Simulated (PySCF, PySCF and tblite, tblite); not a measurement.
# PhCHFCH2CH3 (C₉H₁₁F): conformers and averaged spectra

Which conformers does PhCHFCH2CH3 (C₉H₁₁F) (`CC[C@@H](F)c1ccccc1`) populate, and what do their averaged NMR parameters look like?

Programs: PySCF 2.14.0 with density-fitted response routines of our own, and tblite 0.8.0. All values are computed, except where a source is named. Atoms count from 0 throughout.

## 1. The molecule as given

21 atoms, charge 0, multiplicity 1; geometry from: MMFF94s geometry.

Bonds of the start (Å): C0–C1 1.53, C0–H10 1.10, C0–H11 1.10, C0–H12 1.09, C1–C2 1.55, C1–H13 1.09, C1–H14 1.09, C2–C4 1.50, C2–F3 1.38, C2–H15 1.10, C4–C5 1.41, C4–C9 1.40, C5–C6 1.40, C5–H16 1.08, C6–C7 1.40, C6–H17 1.08, C7–C8 1.40, C7–H18 1.08, C8–C9 1.40, C8–H19 1.09, C9–H20 1.08.

## 2. GFN2-xTB relaxation, conformer 1

The job: settings as JSON, then the geometry in Å.

```
{"job": {"xc": "GFN2-xTB", "basis": "xTB", "kind": "relax"}, "charge": 0, "multiplicity": 1}
C     -2.178200     0.439900     1.307900
C     -2.197200    -0.097000    -0.121000
C     -1.054600    -1.099400    -0.399200
F     -1.322300    -1.627500    -1.644300
C      0.310600    -0.471400    -0.347400
C      0.803300     0.227500    -1.467800
C      2.072700     0.822000    -1.428900
C      2.858900     0.722800    -0.271100
C      2.377000     0.021800     0.835300
C      1.104100    -0.568200     0.800200
H     -3.075800     1.062100     1.473800
H     -2.205400    -0.373500     2.043200
H     -1.312500     1.066700     1.507800
H     -3.145600    -0.606000    -0.295400
H     -2.157200     0.740900    -0.820900
H     -1.114600    -1.931500     0.315800
H      0.210300     0.309900    -2.367400
H      2.446400     1.349400    -2.292800
H      3.836800     1.180200    -0.239400
H      2.988000    -0.053800     1.735800
H      0.746500    -1.097900     1.675300
```

Started as:

```bash
$ OMP_NUM_THREADS=1 python ens_run.py task.json out
```

One launch serves the whole session.

The log of the run:

```text
step      E/eV     max force
  0    -805.51350    0.969
  1    -805.55662    0.407
  2    -805.57117    0.251
  3    -805.58140    0.203
  4    -805.58404    0.142
  5    -805.58623    0.088
  6    -805.58730    0.091
  7    -805.58877    0.088
  8    -805.58982    0.077
  9    -805.59046    0.068
 10    -805.59087    0.048
 11    -805.59131    0.052
 12    -805.59175    0.047
 13    -805.59209    0.042
 14    -805.59238    0.043
 15    -805.59273    0.047
 16    -805.59316    0.045
 17    -805.59359    0.046
 18    -805.59394    0.048
 19    -805.59424    0.049
 20    -805.59457    0.049
 21    -805.59493    0.051
 22    -805.59525    0.040
 23    -805.59550    0.033
 24    -805.59550    0.033
 25    -805.59560    0.027
 26    -805.59578    0.018
 27    -805.59582    0.018
 28    -805.59592    0.026
 29    -805.59603    0.027
 30    -805.59613    0.027
 31    -805.59624    0.023
 32    -805.59634    0.025
 33    -805.59645    0.028
 34    -805.59658    0.029
 35    -805.59673    0.033
 36    -805.59688    0.035
 37    -805.59702    0.031
 38    -805.59718    0.039
 39    -805.59734    0.035
 40    -805.59748    0.023
 41    -805.59759    0.018
 42    -805.59770    0.025
 43    -805.59781    0.027
 44    -805.59791    0.022
 45    -805.59800    0.025
 46    -805.59808    0.021
 47    -805.59815    0.022
 48    -805.59822    0.023
 49    -805.59827    0.017
 50    -805.59830    0.013
 51    -805.59834    0.013
 52    -805.59839    0.017
 53    -805.59844    0.019
 54    -805.59850    0.017
 55    -805.59854    0.014
 56    -805.59858    0.014
 57    -805.59862    0.013
 58    -805.59864    0.009
 59    -805.59866    0.009
 60    -805.59867    0.008
 61    -805.59868    0.006
 62    -805.59868    0.006
 63    -805.59869    0.005
 64    -805.59869    0.004
```

Relaxing gained 0.085 eV and moved the atoms by 0.07 Å on average (rms).

**GFN2-xTB relaxation, conformer 2**

The job: settings as JSON, then the geometry in Å.

```
{"job": {"xc": "GFN2-xTB", "basis": "xTB", "kind": "relax"}, "charge": 0, "multiplicity": 1}
C     -3.276300     0.372400    -0.281200
C     -1.800900     0.197100    -0.545700
C     -1.008800     0.014200     0.773900
F     -1.507500    -1.085800     1.393200
C      0.469600    -0.077500     0.526600
C      1.220800     1.076800     0.254300
C      2.598400     0.989100     0.011300
C      3.234400    -0.252000     0.036200
C      2.493700    -1.412300     0.291900
C      1.112800    -1.320800     0.537100
H     -3.473900     1.261000     0.331100
H     -3.822700     0.495700    -1.226000
H     -3.711500    -0.492300     0.244900
H     -1.653000    -0.692200    -1.173000
H     -1.425200     1.065800    -1.094800
H     -1.211200     0.861600     1.457600
H      0.751000     2.058800     0.243700
H      3.174200     1.878900    -0.186100
H      4.295800    -0.324500    -0.149700
H      2.984500    -2.377200     0.312000
H      0.546800    -2.220100     0.739700
```

The log of the run:

```text
step      E/eV     max force
  0    -805.49279    1.158
  1    -805.54730    0.419
  2    -805.55878    0.247
  3    -805.56735    0.253
  4    -805.57053    0.172
  5    -805.57258    0.111
  6    -805.57383    0.104
  7    -805.57497    0.078
  8    -805.57572    0.060
  9    -805.57615    0.053
 10    -805.57639    0.040
 11    -805.57662    0.039
 12    -805.57662    0.039
 13    -805.57673    0.026
 14    -805.57691    0.028
 15    -805.57699    0.028
 16    -805.57721    0.029
 17    -805.57735    0.031
 18    -805.57749    0.024
 19    -805.57761    0.028
 20    -805.57774    0.026
 21    -805.57785    0.027
 22    -805.57796    0.025
 23    -805.57807    0.028
 24    -805.57817    0.022
 25    -805.57824    0.015
 26    -805.57828    0.015
 27    -805.57832    0.019
 28    -805.57839    0.028
 29    -805.57851    0.030
 30    -805.57864    0.024
 31    -805.57876    0.022
 32    -805.57888    0.024
 33    -805.57902    0.031
 34    -805.57919    0.030
 35    -805.57936    0.031
 36    -805.57952    0.030
 37    -805.57967    0.035
 38    -805.57982    0.031
 39    -805.57998    0.027
 40    -805.58012    0.030
 41    -805.58026    0.028
 42    -805.58038    0.029
 43    -805.58048    0.022
 44    -805.58055    0.018
 45    -805.58060    0.017
 46    -805.58064    0.016
 47    -805.58067    0.013
 48    -805.58070    0.015
 49    -805.58072    0.012
 50    -805.58075    0.013
 51    -805.58078    0.014
 52    -805.58082    0.017
 53    -805.58086    0.020
 54    -805.58091    0.021
 55    -805.58097    0.020
 56    -805.58104    0.025
 57    -805.58111    0.024
 58    -805.58115    0.019
 59    -805.58120    0.017
 60    -805.58126    0.023
 61    -805.58132    0.024
 62    -805.58137    0.017
 63    -805.58142    0.018
 64    -805.58148    0.020
 65    -805.58155    0.021
 66    -805.58162    0.022
 67    -805.58168    0.017
 68    -805.58174    0.019
 69    -805.58181    0.021
 70    -805.58190    0.026
 71    -805.58201    0.030
 72    -805.58212    0.025
 73    -805.58222    0.019
 74    -805.58230    0.022
 75    -805.58237    0.018
 76    -805.58244    0.021
 77    -805.58249    0.018
 78    -805.58253    0.011
 79    -805.58255    0.007
 80    -805.58256    0.008
 81    -805.58257    0.008
 82    -805.58258    0.009
 83    -805.58260    0.009
 84    -805.58262    0.011
 85    -805.58264    0.014
 86    -805.58266    0.013
 87    -805.58268    0.009
 88    -805.58270    0.009
 89    -805.58271    0.010
 90    -805.58273    0.011
 91    -805.58275    0.010
 92    -805.58276    0.010
 93    -805.58278    0.008
 94    -805.58280    0.009
 95    -805.58281    0.008
 96    -805.58282    0.009
 97    -805.58283    0.006
 98    -805.58284    0.007
 99    -805.58285    0.008
100    -805.58287    0.008
101    -805.58289    0.009
102    -805.58290    0.009
103    -805.58292    0.008
104    -805.58294    0.008
105    -805.58295    0.008
106    -805.58297    0.007
107    -805.58297    0.006
108    -805.58298    0.006
109    -805.58299    0.005
110    -805.58299    0.004
111    -805.58300    0.004
```

The energy fell by 0.090 eV, and the atoms moved 0.14 Å (root mean square).

## 3. GFN2-xTB relaxation, conformer 3

The job: settings as JSON, then the geometry in Å.

```
{"job": {"xc": "GFN2-xTB", "basis": "xTB", "kind": "relax"}, "charge": 0, "multiplicity": 1}
C     -2.316800    -0.799400     0.766000
C     -2.044400    -0.498100    -0.710100
C     -1.086400     0.683100    -0.903300
F     -1.692200     1.796600    -0.365200
C      0.302400     0.450300    -0.373900
C      1.146400    -0.486300    -0.993400
C      2.441800    -0.696200    -0.504600
C      2.904400     0.027000     0.604400
C      2.072800     0.956100     1.212400
C      0.773900     1.173200     0.727100
H     -2.734000     0.082900     1.272300
H     -3.064900    -1.605900     0.852900
H     -1.426800    -1.113000     1.305600
H     -1.637400    -1.404900    -1.182600
H     -2.997900    -0.263200    -1.185500
H     -1.020800     0.898300    -1.967700
H      0.814900    -1.052100    -1.850400
H      3.089200    -1.433700    -0.978900
H      3.901900    -0.140700     0.986900
H      2.428600     1.526500     2.074800
H      0.136400     1.916600     1.212900
```

The log of the run:

```text
step      E/eV     max force
  0    -805.48448    0.860
  1    -805.52764    0.406
  2    -805.54534    0.290
  3    -805.55264    0.231
  4    -805.55679    0.149
  5    -805.55898    0.098
  6    -805.56028    0.098
  7    -805.56156    0.081
  8    -805.56278    0.078
  9    -805.56360    0.086
 10    -805.56412    0.064
 11    -805.56461    0.061
 12    -805.56518    0.056
 13    -805.56571    0.056
 14    -805.56619    0.054
 15    -805.56671    0.062
 16    -805.56741    0.074
 17    -805.56822    0.073
 18    -805.56887    0.061
 19    -805.56927    0.054
 20    -805.56958    0.049
 21    -805.56993    0.054
 22    -805.57033    0.048
 23    -805.57072    0.040
 24    -805.57072    0.040
 25    -805.57091    0.029
 26    -805.57123    0.027
 27    -805.57129    0.029
 28    -805.57149    0.034
 29    -805.57173    0.036
 30    -805.57192    0.031
 31    -805.57212    0.033
 32    -805.57236    0.046
 33    -805.57265    0.053
 34    -805.57294    0.040
 35    -805.57324    0.039
 36    -805.57353    0.043
 37    -805.57384    0.048
 38    -805.57421    0.051
 39    -805.57463    0.046
 40    -805.57508    0.045
 41    -805.57548    0.038
 42    -805.57581    0.038
 43    -805.57611    0.040
 44    -805.57644    0.041
 45    -805.57679    0.043
 46    -805.57710    0.035
 47    -805.57739    0.041
 48    -805.57768    0.041
 49    -805.57796    0.042
 50    -805.57819    0.032
 51    -805.57836    0.038
 52    -805.57854    0.045
 53    -805.57879    0.045
 54    -805.57907    0.046
 55    -805.57933    0.036
 56    -805.57953    0.036
 57    -805.57971    0.031
 58    -805.57988    0.037
 59    -805.57999    0.024
 60    -805.58003    0.013
 61    -805.58006    0.013
 62    -805.58009    0.014
 63    -805.58011    0.013
 64    -805.58013    0.015
 65    -805.58016    0.015
 66    -805.58019    0.016
 67    -805.58023    0.021
 68    -805.58026    0.017
 69    -805.58029    0.013
 70    -805.58032    0.012
 71    -805.58035    0.019
 72    -805.58041    0.027
 73    -805.58045    0.021
 74    -805.58048    0.009
 75    -805.58049    0.009
 76    -805.58051    0.011
 77    -805.58053    0.018
 78    -805.58056    0.019
 79    -805.58060    0.013
 80    -805.58063    0.012
 81    -805.58066    0.015
 82    -805.58070    0.022
 83    -805.58074    0.022
 84    -805.58078    0.018
 85    -805.58082    0.017
 86    -805.58086    0.017
 87    -805.58090    0.013
 88    -805.58092    0.010
 89    -805.58093    0.010
 90    -805.58095    0.011
 91    -805.58097    0.012
 92    -805.58098    0.006
 93    -805.58098    0.005
 94    -805.58099    0.006
 95    -805.58099    0.006
 96    -805.58099    0.005
 97    -805.58100    0.004
 98    -805.58100    0.005
 99    -805.58101    0.008
100    -805.58101    0.008
101    -805.58102    0.009
102    -805.58103    0.010
103    -805.58104    0.008
104    -805.58105    0.007
105    -805.58106    0.005
106    -805.58106    0.005
107    -805.58107    0.005
108    -805.58107    0.007
109    -805.58108    0.007
110    -805.58108    0.007
111    -805.58109    0.007
112    -805.58110    0.008
113    -805.58111    0.010
114    -805.58112    0.009
115    -805.58113    0.009
116    -805.58114    0.008
117    -805.58114    0.007
118    -805.58115    0.007
119    -805.58115    0.006
120    -805.58116    0.005
121    -805.58116    0.005
122    -805.58116    0.005
123    -805.58117    0.005
124    -805.58117    0.005
125    -805.58117    0.006
126    -805.58118    0.009
127    -805.58119    0.009
128    -805.58120    0.007
129    -805.58121    0.006
130    -805.58121    0.007
131    -805.58123    0.011
132    -805.58124    0.012
133    -805.58126    0.009
134    -805.58127    0.007
135    -805.58128    0.008
136    -805.58129    0.008
137    -805.58130    0.008
138    -805.58131    0.006
139    -805.58131    0.005
140    -805.58132    0.006
141    -805.58132    0.005
142    -805.58132    0.004
```

The energy fell by 0.097 eV, and the atoms moved 0.15 Å (root mean square).

## 4. Shieldings, conformer 1: PBE0/pcSseg-1

The job: settings as JSON, then the geometry in Å.

```
{"job": {"xc": "PBE0", "basis": "pcSseg-1", "kind": "nmr", "pop": true}, "charge": 0, "multiplicity": 1}
C     -2.128405     0.444995     1.299281
C     -2.169866    -0.086638    -0.126104
C     -1.061477    -1.110854    -0.388809
F     -1.285350    -1.675544    -1.636209
C      0.306212    -0.483954    -0.350204
C      0.779564     0.222642    -1.448061
C      2.022761     0.827576    -1.404687
C      2.797141     0.742689    -0.260205
C      2.328754     0.041224     0.837831
C      1.090995    -0.575387     0.791626
H     -2.933228     1.159023     1.453792
H     -2.247029    -0.365516     2.015392
H     -1.182053     0.943953     1.495812
H     -3.129718    -0.571039    -0.317906
H     -2.057373     0.735286    -0.836233
H     -1.129832    -1.940360     0.327437
H      0.174737     0.282527    -2.340724
H      2.386796     1.368672    -2.265570
H      3.765896     1.218826    -0.224635
H      2.931155    -0.030546     1.731488
H      0.731401    -1.130634     1.646217
```

The log of the run:

```text
coarse grid: 17680 points
cycle   1  E = -448.7188192923  dE =  1.497e+00  |g| = 5.791e-01  |ddm| = 4.283e+00
cycle   2  E = -448.6936926370  dE =  2.513e-02  |g| = 7.332e-01  |ddm| = 1.250e+00
cycle   3  E = -448.7895906067  dE = -9.590e-02  |g| = 8.260e-02  |ddm| = 6.500e-01
cycle   4  E = -448.7906439150  dE = -1.053e-03  |g| = 4.215e-02  |ddm| = 1.146e-01
cycle   5  E = -448.7910430113  dE = -3.991e-04  |g| = 1.165e-02  |ddm| = 5.407e-02
cycle   6  E = -448.7910747645  dE = -3.175e-05  |g| = 4.253e-03  |ddm| = 1.418e-02
cycle   7  E = -448.7910793095  dE = -4.545e-06  |g| = 6.733e-04  |ddm| = 4.297e-03
final grid: 171568 points
cycle   8  E = -448.8579596821  dE = -6.310e-05  |g| = 9.545e-03  |ddm| = 6.035e-02
cycle   9  E = -448.8579520152  dE =  7.667e-06  |g| = 1.169e-02  |ddm| = 2.216e-02
cycle  10  E = -448.8579822749  dE = -3.026e-05  |g| = 1.504e-03  |ddm| = 1.173e-02
cycle  11  E = -448.8579826373  dE = -3.624e-07  |g| = 3.155e-04  |ddm| = 1.621e-03
cycle  12  E = -448.8579826525  dE = -1.513e-08  |g| = 1.343e-04  |ddm| = 3.472e-04
cycle  13  E = -448.8579826569  dE = -4.409e-09  |g| = 4.494e-05  |ddm| = 1.801e-04
cycle  14  E = -448.8579826574  dE = -5.307e-10  |g| = 9.588e-06  |ddm| = 5.454e-05
converged SCF energy = -448.8579826574

GIAO shielding tensors (ppm)
atom      isotropic    diamagn.    paramagn.     s11        s22        s33       span
  0 C      175.728     248.834     -73.106    169.623    172.435    185.127     15.503
  1 C      150.186     249.167     -98.981    137.076    144.996    168.486     31.409
  2 C       85.932     241.128    -155.196     57.230     71.782    128.782     71.551
  3 F      369.988     473.740    -103.752    321.675    387.122    401.168     79.493
  4 C       38.972     263.369    -224.397    -55.981      4.874    168.024    224.005
  5 C       55.835     249.017    -193.182    -51.939     35.846    183.598    235.537
  6 C       52.025     253.974    -201.949    -59.813     37.010    178.878    238.690
  7 C       53.331     253.800    -200.469    -56.412     38.221    178.183    234.595
  8 C       54.346     253.586    -199.240    -55.322     40.065    178.294    233.616
  9 C       54.434     251.545    -197.111    -52.497     46.073    169.726    222.224
 10 H       30.708      28.127       2.581     25.790     27.692     38.642     12.851
 11 H       31.044      30.309       0.736     27.427     28.262     37.443     10.017
 12 H       31.235      31.965      -0.731     25.457     32.720     35.526     10.069
 13 H       29.492      29.789      -0.297     24.872     28.492     35.111     10.239
 14 H       30.167      32.013      -1.846     26.075     29.922     34.505      8.430
 15 H       26.378      31.627      -5.249     23.155     26.889     29.090      5.935
 16 H       23.742      32.558      -8.816     19.604     22.084     29.538      9.933
 17 H       23.910      29.917      -6.008     20.421     24.317     26.991      6.570
 18 H       24.073      29.217      -5.144     20.690     24.902     26.626      5.936
 19 H       24.111      30.212      -6.100     20.594     24.652     27.088      6.495
 20 H       24.380      33.698      -9.318     20.890     23.026     29.226      8.336
```

It took 72 s on 1 thread of Arm Neoverse N1, shared host; peak memory 1 GiB.

In short: HOMO -7.31 eV, LUMO -0.38 eV; dipole 1.87 D.

## 5. Shieldings, conformer 2: PBE0/pcSseg-1

The job: settings as JSON, then the geometry in Å.

```
{"job": {"xc": "PBE0", "basis": "pcSseg-1", "kind": "nmr", "pop": false}, "charge": 0, "multiplicity": 1}
C     -3.265875     0.373254    -0.308906
C     -1.783596     0.100451    -0.533114
C     -1.005544     0.064778     0.785647
F     -1.453512    -1.009768     1.535523
C      0.475740    -0.052583     0.541397
C      1.237026     1.094696     0.357550
C      2.590660     0.998372     0.091732
C      3.196074    -0.244800     0.012251
C      2.441959    -1.390281     0.197490
C      1.085713    -1.296210     0.455976
H     -3.411413     1.355304     0.136735
H     -3.803818     0.338742    -1.252927
H     -3.687532    -0.374697     0.358204
H     -1.651784    -0.862671    -1.030401
H     -1.344668     0.873849    -1.165719
H     -1.230341     0.957023     1.385584
H      0.766190     2.065288     0.425534
H      3.175511     1.895331    -0.049594
H      4.254104    -0.319019    -0.191226
H      2.909812    -2.361886     0.139188
H      0.496376    -2.188229     0.606020
```

The log of the run:

```text
coarse grid: 17680 points
cycle   1  E = -448.7187940661  dE =  1.498e+00  |g| = 5.811e-01  |ddm| = 4.295e+00
cycle   2  E = -448.6907627534  dE =  2.803e-02  |g| = 7.437e-01  |ddm| = 1.263e+00
cycle   3  E = -448.7903208773  dE = -9.956e-02  |g| = 9.024e-02  |ddm| = 6.683e-01
cycle   4  E = -448.7916881495  dE = -1.367e-03  |g| = 4.191e-02  |ddm| = 1.256e-01
cycle   5  E = -448.7920906122  dE = -4.025e-04  |g| = 1.272e-02  |ddm| = 5.440e-02
cycle   6  E = -448.7921297706  dE = -3.916e-05  |g| = 4.144e-03  |ddm| = 1.500e-02
cycle   7  E = -448.7921339178  dE = -4.147e-06  |g| = 5.596e-04  |ddm| = 4.039e-03
final grid: 171568 points
cycle   8  E = -448.8587343105  dE = -5.559e-05  |g| = 9.026e-03  |ddm| = 5.082e-02
cycle   9  E = -448.8587291602  dE =  5.150e-06  |g| = 1.067e-02  |ddm| = 2.020e-02
cycle  10  E = -448.8587547601  dE = -2.560e-05  |g| = 1.326e-03  |ddm| = 1.046e-02
cycle  11  E = -448.8587550324  dE = -2.723e-07  |g| = 2.854e-04  |ddm| = 1.382e-03
cycle  12  E = -448.8587550444  dE = -1.207e-08  |g| = 1.086e-04  |ddm| = 2.930e-04
cycle  13  E = -448.8587550472  dE = -2.767e-09  |g| = 4.009e-05  |ddm| = 1.494e-04
cycle  14  E = -448.8587550476  dE = -4.287e-10  |g| = 8.174e-06  |ddm| = 4.677e-05
converged SCF energy = -448.8587550476

GIAO shielding tensors (ppm)
atom      isotropic    diamagn.    paramagn.     s11        s22        s33       span
  0 C      172.803     244.921     -72.118    159.104    171.656    187.649     28.545
  1 C      146.829     250.137    -103.308    131.394    141.420    167.672     36.279
  2 C       86.531     243.616    -157.086     60.303     75.698    123.591     63.289
  3 F      394.466     475.629     -81.163    374.055    393.857    415.488     41.432
  4 C       36.894     262.338    -225.445    -55.443      0.447    165.676    221.118
  5 C       57.329     251.596    -194.267    -47.131     46.509    172.610    219.742
  6 C       53.587     253.769    -200.182    -56.711     39.018    178.454    235.165
  7 C       54.142     253.952    -199.810    -54.997     39.143    178.281    233.278
  8 C       52.524     254.182    -201.658    -58.674     37.432    178.813    237.487
  9 C       57.419     248.889    -191.470    -49.914     37.444    184.727    234.641
 10 H       30.674      28.520       2.154     26.207     28.748     37.067     10.860
 11 H       30.507      27.049       3.458     25.980     27.556     37.984     12.004
 12 H       30.030      28.238       1.793     25.061     29.563     35.467     10.406
 13 H       29.954      32.849      -2.894     25.490     31.152     33.220      7.730
 14 H       30.241      33.134      -2.894     24.764     31.833     34.126      9.362
 15 H       26.284      32.771      -6.487     23.174     25.550     30.127      6.953
 16 H       24.413      33.776      -9.363     20.559     23.211     29.469      8.909
 17 H       24.100      30.055      -5.955     20.604     24.639     27.056      6.452
 18 H       24.147      28.968      -4.821     20.760     25.002     26.680      5.920
 19 H       23.980      29.972      -5.992     20.468     24.400     27.074      6.606
 20 H       23.815      33.232      -9.417     19.470     22.240     29.735     10.265
```

Run time: 65 s. Hardware: 1 thread of Arm Neoverse N1, shared host; peak memory 1 GiB.

Key values: HOMO -7.23 eV, LUMO -0.30 eV; dipole 1.68 D.

(Part 1 of 3 ends here.)
